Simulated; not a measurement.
# MgSc3: one candidate structure, part 2 of 2

Aim: relax MgSc3 from this start, TiAl3 (D0_22) type (I4/mmm, No. 139), and see where it ends.

DFT PBE, scalar-relativistic, plane waves, PAW. Earlier steps stand in the parts before.

**4. Variant: xc_grid 4, mixing.algorithm broyden, mixing.beta 0.05, n_extra_bands 2**

The input, input.yaml:

```yaml
crystal:
  lattice:
    - [-2.3069254832, 2.3069254832, 4.5387312998]
    - [2.3069254832, -2.3069254832, 4.5387312998]
    - [2.3069254832, 2.3069254832, -4.5387312998]
  atoms:
    - { symbol: Mg, position: [0.0, 0.0, 0.0] }
    - { symbol: Sc, position: [0.5, 0.5, 0.0] }
    - { symbol: Sc, position: [0.25, 0.75, 0.5] }
    - { symbol: Sc, position: [0.75, 0.25, 0.5] }
basis:
  ecutwfc: 420
  xc_grid: 4
kpoints:
  mp_grid: { grid: [14, 14, 14] }
hamiltonian:
  xc: pbe
scf:
  occupations: { method: gaussian, width: 0.1 }
  mixing: { algorithm: broyden, beta: 0.05 }
  n_extra_bands: 2
output:
  forces: true
  eigenvalues: true
  stress: true
```

The run is started by

```console
$ dft run input.yaml --threads 1 --pin off --max-ram 2560MiB --backend cpu --events-out ev --progress --plain --runs-dir out
```

The log of the run, cut to the lines that bear on the results:

```text
Warning: RAYON_NUM_THREADS=1 ignored (pool sized by the plan → 1); use --threads N
scf.n_extra_bands = 2 over 22 filled bands (N_el = 43.0): the run solves 24 bands
[...]
Pseudopotentials: kind: paw
Pseudopotential: Mg, paw, valence charge 10, recommended cutoff 420 eV (normal), Mg.paw
Pseudopotential: Sc, paw, valence charge 11, recommended cutoff 420 eV (normal), Sc.paw
Functional definition: PBE
[...]
Crystal: 4 atoms, lattice volume = 96.619 Å³
Basis set: ecut = 420 eV, 1895 PW (Γ), exchange–correlation on 160×160×160 points (64 copies of the dense FFT grid, shifted against one another)
Bands: 24, of which v1, the nominal top of the filled ones, is band 22 counted from 1 (21 counted from 0)
Symmetry: 16 space group operations
Space group: I4/mmm (ITA 139), of the structure as read, at distance tolerance 4.6e-5 Å
k-points: 244 of 2744
[...]
SCF converged after 11 iterations
Stability not checked: this state was not tested for a lower state beside it, because the mixer in use, unlike msr1, does not test its closes by its own steps (another_mixer; see scf.mixing.algorithm and scf.lower_state_search)
Free energy (F): -8331.015929 eV
[...]
E sigma→0 (E₀):  -8330.993318 eV
Entropy (-TS):   -0.045221 eV (-11.305 meV/atom)
Fermi energy:    8.373447 eV
[...]
--- Forces (eV/Å), atoms counted from 1 ---
  atom   1  Mg     0.00000000     0.00000000     0.00000000
  atom   2  Sc     0.00000000     0.00000000    -0.00000000
  atom   3  Sc    -0.00000000     0.00000000    -0.00000000
  atom   4  Sc    -0.00000000     0.00000000     0.00000000
[...]
--- Stress (GPa, compression-positive) ---
        0.000694      -0.000000       0.000000
       -0.000000       0.000694      -0.000000
        0.000000      -0.000000       0.018197
  P = ⅓ Tr σ = 0.0065 GPa (0.065 kbar)
--- Band table (eV; the first three rows and the last of 244) ---
[... band rows left out ...]
[...]
```

Run time: 51 s. Hardware: 1 thread of AMD EPYC 7R43 (Zen 3), shared host; peak memory 0.88 GiB.

```
    run     ending  energy change  pressure (GPa)  gap (eV)  force (eV/Å)  cycles     time
 step 3  converged              0             0.0      0.00          0.00       -  4.5 min
variant  converged   0.0 meV/atom             0.0      0.00          0.00      11     51 s
```

Changing the numerical grids, mixing and band count hardly moves the energy: 0.0 meV/atom.

**5. Results**

What follows sums up all 2 parts. Changes of volume or cell count from the first structure of part 1.

Formation energies count from the elements, computed with the same settings in runs not shown here.

```
                          quantity                                                                      value
               cell (conventional)  a = 4.614 Å, b = 4.614 Å, c = 9.077 Å, α = 90.00°, β = 90.00°, γ = 90.00°
                       space group                                                           I4/mmm (No. 139)
                            volume                                                              24.15 Å³/atom
                   gap on the mesh                                                               none (metal)
formation energy from the elements                                                             +0.060 eV/atom
```

**Reading.** The space group stayed I4/mmm, and from the first guess the volume went from 24.40 to 24.15 Å³/atom. The formation energy of +0.06 eV/atom is positive, so the elements lie lower than this structure; another structure of the compound can lie lower.
